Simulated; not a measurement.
# NbAl6Mo: a trial structure relaxed

Aim: relax NbAl6Mo from this start, ZrTiF6 type (Fm-3m, No. 225), and see where it ends.

Program: an electronic-structure code. Level of theory: DFT PBE, scalar-relativistic, plane waves, PAW. These are calculated values, not measurements.

**1. Starting point**

It takes space group Fm-3m (No. 225, cubic). Conventional cell: a = 8.344 Å, b = 8.344 Å, c = 8.344 Å, α = 90.00°, β = 90.00°, γ = 90.00°. Around Al (site symmetry 4mm) lie 1 Nb at 2.03 Å and 1 Mo at 2.14 Å. Around Nb (site symmetry m-3m) lie 6 Al at 2.03 Å. Mo (site symmetry m-3m) is surrounded by 6 Al at 2.14 Å.

Coordinates:

```cif
data_structure
_symmetry_space_group_name_H-M 'P 1'
_symmetry_Int_Tables_number 1
_cell_length_a 5.9003
_cell_length_b 5.9003
_cell_length_c 5.9003
_cell_angle_alpha 60.000
_cell_angle_beta 60.000
_cell_angle_gamma 60.000
_cell_volume 145.25
loop_
_atom_site_label
_atom_site_type_symbol
_atom_site_fract_x
_atom_site_fract_y
_atom_site_fract_z
_atom_site_occupancy
Al1 Al 0.24318 0.24318 0.75682 1
Al2 Al 0.75682 0.75682 0.24318 1
Al3 Al 0.75682 0.24318 0.24318 1
Al4 Al 0.24318 0.75682 0.75682 1
Al5 Al 0.24318 0.75682 0.24318 1
Al6 Al 0.75682 0.24318 0.75682 1
Nb1 Nb 0.00000 0.00000 0.00000 1
Mo1 Mo 0.50000 0.50000 0.50000 1
```

**2. Probe: one point at the start**

Input file input.yaml:

```yaml
crystal:
  lattice:
    - [0.0, 4.1721351842, 4.1721351842]
    - [4.1721351842, 0.0, 4.1721351842]
    - [4.1721351842, 4.1721351842, 0.0]
  atoms:
    - { symbol: Al, position: [0.24318, 0.24318, 0.75682] }
    - { symbol: Al, position: [0.75682, 0.75682, 0.24318] }
    - { symbol: Al, position: [0.75682, 0.24318, 0.24318] }
    - { symbol: Al, position: [0.24318, 0.75682, 0.75682] }
    - { symbol: Al, position: [0.24318, 0.75682, 0.24318] }
    - { symbol: Al, position: [0.75682, 0.24318, 0.75682] }
    - { symbol: Nb, position: [0.0, 0.0, 0.0] }
    - { symbol: Mo, position: [0.5, 0.5, 0.5] }
basis:
  ecutwfc: 420
kpoints:
  mp_grid: { grid: [4, 4, 4] }
hamiltonian:
  xc: pbe
scf:
  occupations: { method: gaussian, width: 0.1 }
  lower_state_search: "off"
output:
  forces: true
  stress: true
  eigenvalues: true
```

The run is started by

```console
$ dft run input.yaml --threads 1 --pin off --max-ram 2560MiB --backend cpu --events-out ev --progress --plain --runs-dir out
```

The program printed (excerpt; [...] marks lines left out):

```text
[...]
SCF converged after 7 iterations
Free energy (F): -12712.367406 eV
[...]
E sigma→0 (E₀):  -12712.360261 eV
Entropy (-TS):   -0.014290 eV (-1.786 meV/atom)
Fermi energy:    8.138750 eV
[...]
--- Forces (eV/Å), atoms counted from 1 ---
  atom   1  Al     0.00000000     0.00000000     3.54198378
  atom   2  Al     0.00000000     0.00000000    -3.54198378
  atom   3  Al     3.54198378    -0.00000000     0.00000000
  atom   4  Al    -3.54198378    -0.00000000    -0.00000000
  atom   5  Al    -0.00000000     3.54198378     0.00000000
  atom   6  Al    -0.00000000    -3.54198378     0.00000000
  atom   7  Nb     0.00000000    -0.00000000    -0.00000000
  atom   8  Mo     0.00000000    -0.00000000    -0.00000000
[...]
--- Stress (GPa, compression-positive) ---
       58.371931      -0.000000      -0.000000
        0.000000      58.371931      -0.000000
        0.000000      -0.000000      58.371931
  P = ⅓ Tr σ = 58.3719 GPa (583.719 kbar)
--- Band table (eV; the first three rows and the last of 8) ---
[...]
```

It took 2.6 s on 1 thread of Arm Neoverse V2, shared host; peak memory 0.36 GiB.

Read-out: pressure 58.4 GPa, largest force 3.54 eV/Å, gap on this mesh none (metal). With stress or forces this large, a rough relaxation on a coarse mesh goes ahead of the careful one.

**3. A loose first relaxation**

input.yaml, as its differences from that of step 2:

```diff
@@ -27 +27,6 @@
   eigenvalues: true
+relax:
+  adjacent_minimum: "off"
+  f_tol: 0.04
+  max_steps: 70
+  cell: { stress_tol: 0.4 }
```

The run is started by

```console
$ dft run input.yaml --threads 1 --pin off --max-ram 2560MiB --backend cpu --events-out ev --progress --plain --runs-dir out
```

The program printed:

```text
Warning: RAYON_NUM_THREADS=1 ignored (pool sized by the plan → 1); use --threads N
Engine: dft, aarch64-unknown-linux-gnu
Pseudopotentials: kind: paw
Pseudopotential: Al, paw, valence charge 3, recommended cutoff 420 eV (normal), Al.paw
Pseudopotential: Nb, paw, valence charge 13, recommended cutoff 420 eV (normal), Nb.paw
Pseudopotential: Mo, paw, valence charge 14, recommended cutoff 420 eV (normal), Mo.paw
Functional definition: PBE
  parameter kappa = 0.804
  parameter beta = 0.06672455060314922
  exchange = pbe_x(kappa = kappa, mu = beta*pi^2/3)
  correlation = pbe_c(beta = beta)
Crystal: 8 atoms, lattice volume = 145.246 Å³
Basis set: ecut = 420 eV, 2741 PW (Γ), exchange–correlation on 80×80×80 points (8 copies of the dense FFT grid, shifted against one another)
Bands: 31, of which v1, the nominal top of the filled ones, is band 23 counted from 1 (22 counted from 0)
Symmetry: 48 space group operations
Space group: Fm-3m (ITA 225), of the structure as read, at distance tolerance 5.3e-5 Å
k-points: 8 of 64
Non-local potential: Al, projectors of the file, l = 0: 2, l = 1: 2, l = 2: 1
Non-local potential: Nb, projectors of the file, l = 0: 3, l = 1: 2, l = 2: 2, l = 3: 1
Non-local potential: Mo, projectors of the file, l = 0: 3, l = 1: 2, l = 2: 2, l = 3: 1
PAW form: soft (Blöchl's): semilocal exchange-correlation on the pseudo side does not see the compensation charge
PAW one-centre angular grid: Al, 110 points (default); XC on 64 Gauss nodes
PAW one-centre angular grid: Nb, 590 points (default); XC on 64 Gauss nodes
PAW one-centre angular grid: Mo, 590 points (default); XC on 64 Gauss nodes
Initial density: superposition of atomic densities (neutral atoms: chi_scale 0, normalization atom), corrected by the library's trained network
Initial wavefunctions: pseudopotential atomic-orbital guess
Functional: x = pbe(κ = 0.804, μ = 0.2195149727645171), c = pbe(β = 0.06672455060314922)
SCF iter   1: F=—  HF=-12712.323977 eV  |F-HF|=—  |Δ(HF+E_count)|=         —  Δρ=9.87e-3  dr2=7.72e-2  ethr=1.77e-3  ⟨swp⟩=8.0  Hψ=1291  notcnv=0  defer=1
preconditioner: auto → Resta (q_TF=auto, 2.244 Å⁻¹)  ε∞=8.8  [insulator: Δε(μ)=0.256 eV  Ē_g=5.938 eV  σ=0.100 eV  W_gap=0.59  n_scr=26 (ndim 8)  ℏωp=16.6 eV  f_vac=0.000  D(μ)=2.80/eV (n_scr^D=14)  ε∞_Penn≈8.8]
SCF iter   2: F=—  HF=-12712.349576 eV  |F-HF|=—  |Δ(HF+E_count)|=   2.56e-2  Δρ=5.43e-3  dr2=2.36e-2  ethr=1.72e-4  ⟨swp⟩=1.6  Hψ=317  notcnv=0  defer=7
SCF iter   3: F=—  HF=-12712.366825 eV  |F-HF|=—  |Δ(HF+E_count)|=   1.72e-2  Δρ=6.01e-4  dr2=6.65e-4  ethr=5.25e-5  ⟨swp⟩=2.0  Hψ=366  notcnv=0  defer=7
SCF iter   4: F=—  HF=-12712.367403 eV  |F-HF|=—  |Δ(HF+E_count)|=   5.79e-4  Δρ=1.90e-4  dr2=9.07e-5  ethr=1.48e-6  ⟨swp⟩=2.2  Hψ=344  notcnv=0  defer=7
SCF iter   5: F=—  HF=-12712.367400 eV  |F-HF|=—  |Δ(HF+E_count)|=   3.30e-6  Δρ=3.85e-5  dr2=3.86e-6  ethr=2.02e-7  ⟨swp⟩=2.0  Hψ=329  notcnv=0  defer=7
SCF iter   6: F=—  HF=-12712.367405 eV  |F-HF|=—  |Δ(HF+E_count)|=   4.47e-6  Δρ=1.27e-5  dr2=4.14e-7  ethr=8.57e-9  ⟨swp⟩=2.0  Hψ=332  notcnv=0  defer=7
SCF iter   7: F=-12712.367406 eV  HF=-12712.367406 eV  |F-HF|=1.88e-7  |Δ(HF+E_count)|=   1.26e-6  Δρ=4.60e-6  dr2=5.32e-8  ethr=2.22e-10  ⟨swp⟩=11.4  Hψ=1098  notcnv=0
SCF 1 converged in 7 iterations: F = -12712.367406 eV  dr2 = 5.32e-8
relax step   1: F+E_penalty+E_count = -12712.36740604 eV  Δ(F+E_penalty+E_count) = +0.000e0 eV  max|allowed force component| = 3.542e0 eV/Å  Δτ_max = 0.0000 Å  P = +58.372 GPa  Ω = 145.246 Å³  (7 SCF iters, dr2 threshold 1.00e-7 eV, accepted)
Crystal: 8 atoms, lattice volume = 167.538 Å³
Basis set: ecut = 420 eV, 3287 PW (Γ), exchange–correlation on 80×80×80 points (8 copies of the dense FFT grid, shifted against one another)
Initial density: handed on by an earlier stage of this run
Initial wavefunctions: those handed on with the density
SCF iter   1: F=—  HF=-12720.314139 eV  |F-HF|=—  |Δ(HF+E_count)|=         —  Δρ=3.76e-2  dr2=8.06e0  ethr=3.10e-3  ⟨swp⟩=8.6  Hψ=1178  notcnv=0
preconditioner: auto → LDOS  [metal: Δε(μ)=0.089 eV  Ē_g=5.416 eV  σ=0.100 eV  W_gap=0.43  n_scr=26 (ndim 8)  ℏωp=15.4 eV  f_vac=0.046  D(μ)=7.45/eV (n_scr^D=58)  β→1.0]
SCF iter   2: F=—  HF=-12719.187799 eV  |F-HF|=—  |Δ(HF+E_count)|=    1.13e0  Δρ=2.20e-2  dr2=1.16e0  ethr=3.10e-3  ⟨swp⟩=2.2  Hψ=465  notcnv=0  defer=26
SCF iter   3: F=—  HF=-12719.152136 eV  |F-HF|=—  |Δ(HF+E_count)|=   3.57e-2  Δρ=1.12e-2  dr2=2.71e-1  ethr=2.57e-3  ⟨swp⟩=2.8  Hψ=452  notcnv=0  defer=26
SCF iter   4: F=—  HF=-12719.099691 eV  |F-HF|=—  |Δ(HF+E_count)|=   5.24e-2  Δρ=2.76e-3  dr2=1.97e-2  ethr=6.03e-4  ⟨swp⟩=2.1  Hψ=468  notcnv=0  defer=24
SCF iter   5: F=—  HF=-12719.098686 eV  |F-HF|=—  |Δ(HF+E_count)|=   1.01e-3  Δρ=5.01e-4  dr2=8.01e-4  ethr=4.37e-5  ⟨swp⟩=1.9  Hψ=304  notcnv=0  defer=24
SCF iter   6: F=—  HF=-12719.098653 eV  |F-HF|=—  |Δ(HF+E_count)|=   3.28e-5  Δρ=6.19e-5  dr2=1.13e-5  ethr=1.78e-6  ⟨swp⟩=2.4  Hψ=315  notcnv=0  defer=24
SCF iter   7: F=—  HF=-12719.098479 eV  |F-HF|=—  |Δ(HF+E_count)|=   1.74e-4  Δρ=1.06e-5  dr2=2.18e-7  ethr=1.78e-9  ⟨swp⟩=12.4  Hψ=1328  notcnv=0
SCF iter   8: F=-12719.098479 eV  HF=-12719.098479 eV  |F-HF|=7.84e-10  |Δ(HF+E_count)|=   3.30e-8  Δρ=1.44e-6  dr2=3.41e-9  ethr=4.85e-10  ⟨swp⟩=2.9  Hψ=722  notcnv=0
SCF 2 converged in 8 iterations: F = -12719.098479 eV  dr2 = 3.41e-9
relax step   2: F+E_penalty+E_count = -12719.09847889 eV  Δ(F+E_penalty+E_count) = -6.731e0 eV  max|allowed force component| = 6.413e-1 eV/Å  Δτ_max = 0.0529 Å  P = +32.367 GPa  Ω = 167.538 Å³  energy of the carried Pulay correction = -5.956e-3 eV  (8 SCF iters, dr2 threshold 8.00e-7 eV, accepted)
Crystal: 8 atoms, lattice volume = 192.011 Å³
Basis set: ecut = 420 eV, 3719 PW (Γ), exchange–correlation on 80×80×80 points (8 copies of the dense FFT grid, shifted against one another)
SCF iter   1: F=—  HF=-12723.327456 eV  |F-HF|=—  |Δ(HF+E_count)|=         —  Δρ=2.22e-2  dr2=3.18e0  ethr=3.10e-3  ⟨swp⟩=7.5  Hψ=1071  notcnv=0
preconditioner: auto → LDOS  [metal: Δε(μ)=0.111 eV  Ē_g=4.980 eV  σ=0.100 eV  W_gap=0.46  n_scr=26 (ndim 8)  ℏωp=14.4 eV  f_vac=0.055  D(μ)=3.73/eV (n_scr^D=14)  β→1.0]
SCF iter   2: F=—  HF=-12722.895200 eV  |F-HF|=—  |Δ(HF+E_count)|=   4.32e-1  Δρ=1.46e-2  dr2=8.66e-1  ethr=3.10e-3  ⟨swp⟩=2.4  Hψ=474  notcnv=0  defer=26
SCF iter   3: F=—  HF=-12722.791752 eV  |F-HF|=—  |Δ(HF+E_count)|=   1.03e-1  Δρ=1.67e-3  dr2=8.94e-3  ethr=1.92e-3  ⟨swp⟩=2.0  Hψ=356  notcnv=0  defer=26
SCF iter   4: F=—  HF=-12722.791288 eV  |F-HF|=—  |Δ(HF+E_count)|=   4.64e-4  Δρ=3.08e-4  dr2=1.34e-4  ethr=1.99e-5  ⟨swp⟩=2.0  Hψ=383  notcnv=0  defer=26
SCF iter   5: F=—  HF=-12722.791204 eV  |F-HF|=—  |Δ(HF+E_count)|=   8.45e-5  Δρ=6.03e-5  dr2=6.99e-6  ethr=2.97e-7  ⟨swp⟩=2.0  Hψ=402  notcnv=0  defer=26
SCF iter   6: F=-12722.791205 eV  HF=-12722.791205 eV  |F-HF|=6.02e-8  |Δ(HF+E_count)|=   1.67e-6  Δρ=1.58e-5  dr2=4.69e-7  ethr=1.78e-9  ⟨swp⟩=11.5  Hψ=1299  notcnv=0
SCF 3 converged in 6 iterations: F = -12722.791205 eV  dr2 = 4.69e-7
relax step   3: F+E_penalty+E_count = -12722.79120523 eV  Δ(F+E_penalty+E_count) = -3.693e0 eV  max|allowed force component| = 4.808e-1 eV/Å  Δτ_max = 0.0057 Å  P = +16.793 GPa  Ω = 192.011 Å³  energy of the carried Pulay correction = -1.160e-2 eV  (6 SCF iters, dr2 threshold 8.00e-7 eV, accepted)
[... 12 lines left out ...]
relax step   4: F+E_penalty+E_count = -12724.65695005 eV  Δ(F+E_penalty+E_count) = -1.866e0 eV  max|allowed force component| = 2.345e-1 eV/Å  Δτ_max = 0.0137 Å  P = +6.284 GPa  Ω = 218.750 Å³  energy of the carried Pulay correction = -1.691e-2 eV  (8 SCF iters, dr2 threshold 8.00e-7 eV, accepted)
[... 12 lines left out ...]
relax step   5: F+E_penalty+E_count = -12725.13035183 eV  Δ(F+E_penalty+E_count) = -4.734e-1 eV  max|allowed force component| = 1.571e-1 eV/Å  Δτ_max = 0.0118 Å  P = +1.404 GPa  Ω = 238.641 Å³  energy of the carried Pulay correction = -2.040e-2 eV  (8 SCF iters, dr2 threshold 8.00e-7 eV, accepted)
[... 12 lines left out ...]
relax step   6: F+E_penalty+E_count = -12725.16440823 eV  Δ(F+E_penalty+E_count) = -3.406e-2 eV  max|allowed force component| = 6.793e-2 eV/Å  Δτ_max = 0.0197 Å  P = -0.348 GPa  Ω = 248.137 Å³  energy of the carried Pulay correction = -2.194e-2 eV  (7 SCF iters, dr2 threshold 8.00e-7 eV, accepted)
[... 10 lines left out ...]
relax step   7: F+E_penalty+E_count = -12725.16848207 eV  Δ(F+E_penalty+E_count) = -4.074e-3 eV  max|allowed force component| = 1.465e-3 eV/Å  Δτ_max = 0.0058 Å  P = +0.005 GPa  Ω = 246.024 Å³  energy of the carried Pulay correction = -2.161e-2 eV  (6 SCF iters, dr2 threshold 2.88e-7 eV, accepted)
[... 13 lines left out ...]
relax step   8: F+E_penalty+E_count = -12725.45091226 eV  Δ(F+E_penalty+E_count) = -2.824e-1 eV  max|allowed force component| = 1.577e-2 eV/Å  Δτ_max = 0.0000 Å  P = +1.199 GPa  Ω = 246.024 Å³  stress off target by 1.20e0 GPa  SCF on the basis re-selected at this cell (its energy is not comparable with the rows above)  (8 SCF iters)
[... 13 lines left out ...]
relax step   9: F+E_penalty+E_count = -12725.47788696 eV  Δ(F+E_penalty+E_count) = -2.697e-2 eV  max|allowed force component| = 1.039e-2 eV/Å  Δτ_max = 0.0044 Å  P = +0.163 GPa  Ω = 252.647 Å³  energy of the carried Pulay correction = -1.107e-3 eV  (7 SCF iters, dr2 threshold 8.00e-7 eV, accepted)
iter 1 solved again at ethr=3.61e-7 eV; its pass at ethr=3.10e-3 eV (dr2=1.62e-4 eV) is discarded
SCF iter   1: F=—  HF=-12725.478822 eV  |F-HF|=—  |Δ(HF+E_count)|=         —  Δρ=4.45e-5  dr2=2.92e-7  ethr=3.61e-7  ⟨swp⟩=3.5  Hψ=1761  notcnv=0
preconditioner: auto → LDOS  [metal: Δε(μ)=0.064 eV  Ē_g=4.297 eV  σ=0.100 eV  W_gap=0.35  n_scr=26 (ndim 8)  ℏωp=12.6 eV  f_vac=0.058  D(μ)=11.46/eV (n_scr^D=112)  β→1.0]
SCF iter   2: F=—  HF=-12725.479011 eV  |F-HF|=—  |Δ(HF+E_count)|=   1.89e-4  Δρ=2.86e-6  dr2=1.16e-8  ethr=6.48e-10  ⟨swp⟩=2.0  Hψ=428  notcnv=0
SCF iter   3: F=—  HF=-12725.479011 eV  |F-HF|=—  |Δ(HF+E_count)|=   1.82e-8  Δρ=1.45e-6  dr2=9.28e-9  ethr=1.14e-11  ⟨swp⟩=9.5  Hψ=1145  notcnv=0
SCF iter   4: F=-12725.479011 eV  HF=-12725.479011 eV  |F-HF|=4.53e-10  |Δ(HF+E_count)|=   1.24e-9  Δρ=5.92e-7  dr2=1.70e-9  ethr=1.14e-11  ⟨swp⟩=2.4  Hψ=871  notcnv=0
SCF 10 converged in 4 iterations: F = -12725.479011 eV  dr2 = 1.70e-9
relax step  10: F+E_penalty+E_count = -12725.47901061 eV  Δ(F+E_penalty+E_count) = -1.124e-3 eV  max|allowed force component| = 1.043e-2 eV/Å  Δτ_max = 0.0000 Å  P = +0.162 GPa  Ω = 252.647 Å³  stress off target by 1.62e-1 GPa  SCF on the basis re-selected at this cell (its energy is not comparable with the rows above)  (4 SCF iters)
basis re-selected at this cell: Δ(F+E_penalty+E_count) = -1.124e-3 eV, ΔP = -0.001 GPa vs the last step (what re-selecting the basis moved, of the pressure what is left beyond the Pulay correction that the steps carried, after the strain that the cell walked since its last selection, with what the two solves' SCF thresholds leave and, on support functions, any second-order correction that the steps lacked; it is no measure of the basis error at this ecutwfc). This SCF's stress stands 1.62e-1 GPa from its target on what of the cell is left free (relax.cell.stress_tol is 4.00e-1 GPa) and its largest allowed force component is 1.04e-2 eV/Å (relax.f_tol is 4.00e-2 eV/Å): within both
SCF converged after 4 iterations
Free energy (F): -12725.479011 eV
Harris-Foulkes:  -12725.479011 eV  (|F-HF|=4.53e-10)
Internal energy: -12725.421706 eV  (E = F + TS)
E sigma→0 (E₀):  -12725.450358 eV
Entropy (-TS):   -0.057305 eV (-7.163 meV/atom)
Fermi energy:    3.011532 eV
--- Per-component energies (eV) ---
  E_band       = -525.513393
  E_kinetic    = 957.586355
  E_local      = -4046.357311  (includes V_loc(G=0)·N_el)
  E_nonlocal   = 336.616708
  E_hartree    = 1550.591522
  E_xc         = -584.244431
  E_vxc        = -597.667339  (∫ρ·V_xc dr)
  E_paw        = -9080.994066  (= ΣΔE_a)
  E_vpaw       = -276.877459  (= ΣTr[D̂ρ^β])
  E_aug_tail   = 0.000037  (compensation charges beyond the density's cutoff)
  E_ewald      = -1858.620519
  E_smearing   = -0.057305  (= −TS)
  E_closure    = 0.000000  (closes the sum)
  Σ components = -12725.479011   (vs F -12725.479011, Δ=0.00e0)
--- Forces (eV/Å), atoms counted from 1 ---
  atom   1  Al    -0.00000000     0.00000000     0.01042913
  atom   2  Al     0.00000000    -0.00000000    -0.01042913
  atom   3  Al     0.01042913     0.00000000     0.00000000
  atom   4  Al    -0.01042913     0.00000000    -0.00000000
  atom   5  Al     0.00000000     0.01042913     0.00000000
  atom   6  Al    -0.00000000    -0.01042913    -0.00000000
  atom   7  Nb    -0.00000000     0.00000000     0.00000000
  atom   8  Mo     0.00000000    -0.00000000    -0.00000000
  max |Σ_I F_I| component: 5.64e-18 eV/Å
--- Stress (GPa, compression-positive) ---
        0.161505      -0.000000       0.000000
       -0.000000       0.161505      -0.000000
        0.000000       0.000000       0.161505
  P = ⅓ Tr σ = 0.1615 GPa (1.615 kbar)
--- Band table (eV; the first three rows and the last of 8) ---
  k-point 0: bands = ["-56.1085", "-50.4026", "-30.3479", "-30.3479", "-30.3479", "-26.6095", "-26.6095", "-26.6095", "-3.1883", "-0.1404", "-0.1404", "0.1571", "0.1571", "0.1571", "0.7319", "1.4382", "1.4382", "1.4382", "2.3345", "2.3345", "3.1385", "3.1385", "3.1385", "3.4021", "3.4021", "3.4021", "6.7104", "6.7474", "6.7474", "6.7474", "6.8009"]
  k-point 1: bands = ["-56.1085", "-50.4026", "-30.3479", "-30.3479", "-30.3479", "-26.6095", "-26.6095", "-26.6095", "-2.9387", "-1.0232", "-0.1498", "-0.1498", "0.0311", "0.0311", "1.3560", "1.6969", "1.6969", "2.1335", "2.5431", "2.5431", "2.5518", "2.8729", "2.8729", "3.4007", "3.4007", "3.6380", "6.5198", "6.6266", "6.6266", "6.8137", "6.8137"]
  k-point 2: bands = ["-56.1085", "-50.4026", "-30.3479", "-30.3479", "-30.3479", "-26.6095", "-26.6095", "-26.6095", "-2.3251", "-2.0536", "-0.1206", "-0.1206", "-0.1107", "-0.1107", "1.6683", "1.9055", "2.0515", "2.0515", "2.5135", "2.5135", "2.9103", "2.9103", "3.1565", "3.2121", "3.2121", "3.4921", "6.4918", "6.4918", "6.7057", "6.8356", "6.8356"]
  k-point 7: bands = ["-56.1085", "-50.4026", "-30.3479", "-30.3479", "-30.3479", "-26.6095", "-26.6095", "-26.6095", "-2.1893", "-1.8796", "-0.5828", "-0.5828", "-0.0422", "-0.0304", "1.8481", "1.8481", "1.8774", "2.1386", "2.3287", "2.7057", "2.8787", "2.9316", "2.9804", "2.9804", "4.5146", "4.5146", "5.9480", "5.9480", "6.3247", "6.3247", "6.6766"]
--- Relaxed structure (8 steps of the walk, 8 accepted, 2 SCFs on fresh bases) ---
  F+E_penalty+E_count = -12725.47901061 eV   max|allowed force component| = 1.043e-2 eV/Å   (the final SCF, on the basis selected at the relaxed cell)
  cell:  # Å, volume = 252.6469 Å³
    - [1.2568004000106165e-33, 5.017584314597922, 5.017584314597922]
    - [5.017584314597922, 3.323536005673198e-33, 5.017584314597922]
    - [5.017584314597922, 5.017584314597922, -5.167523297033268e-35]
  atoms:
    - { symbol: Al, position: [0.2554634402745238, 0.2554634402745238, 0.7445365597254763] }
    - { symbol: Al, position: [0.7445365597254764, 0.7445365597254764, 0.2554634402745236] }
    - { symbol: Al, position: [0.7445365597254763, 0.2554634402745238, 0.2554634402745237] }
    - { symbol: Al, position: [0.2554634402745236, 0.7445365597254764, 0.7445365597254763] }
    - { symbol: Al, position: [0.2554634402745238, 0.7445365597254763, 0.2554634402745237] }
    - { symbol: Al, position: [0.7445365597254764, 0.2554634402745236, 0.7445365597254763] }
    - { symbol: Nb, position: [4.1578793576638085e-19, -5.197349197079758e-20, -1.5592047591239258e-19] }
    - { symbol: Mo, position: [0.5, 0.5, 0.5] }
```

Wall time 32 s (1 thread of Arm Neoverse V2, shared host); peak memory 0.46 GiB.

Relaxation path:

| step | energy from step 1 (eV/cell) | largest force component (eV/Å) | pressure (GPa) | volume (Å³) |
| --- | --- | --- | --- | --- |
| 1 | 0.0000 | 3.5420 | 58.37 | 145.25 |
| 2 | -6.7311 | 0.6413 | 32.37 | 167.54 |
| 3 | -10.4238 | 0.4808 | 16.79 | 192.01 |
| 4 | -12.2895 | 0.2345 | 6.28 | 218.75 |
| 5 | -12.7629 | 0.1571 | 1.40 | 238.64 |
| 6 | -12.7970 | 0.0679 | -0.35 | 248.14 |
| 7 | -12.8011 | 0.0015 | 0.01 | 246.02 |
| 8 | -13.0835 | 0.0158 | 1.20 | 246.02 |
| 9 | -13.1105 | 0.0104 | 0.16 | 252.65 |
| 10 | -13.1116 | 0.0104 | 0.16 | 252.65 |

Step 1 is the start. Steps 8, 10 each repeat the geometry before them on a plane-wave basis chosen anew, so the energy can jump there without any move.

Lengths and angles in the start's conventional setting:

|  | before | after | change |
| --- | --- | --- | --- |
| a (Å) | 8.344 | 10.035 | +20.3 % |
| b (Å) | 8.344 | 10.035 | +20.3 % |
| c (Å) | 8.344 | 10.035 | +20.3 % |
| volume (Å³/atom) | 18.16 | 31.58 | +73.9 % |
| shortest distance (Å) | 2.029 | 2.454 | +20.9 % |
| space group (0.01 Å) | Fm-3m | Fm-3m | same |

The run keeps the 48 symmetry operations of the start, so it could not have lowered the symmetry.

[end of part 1 of 2]
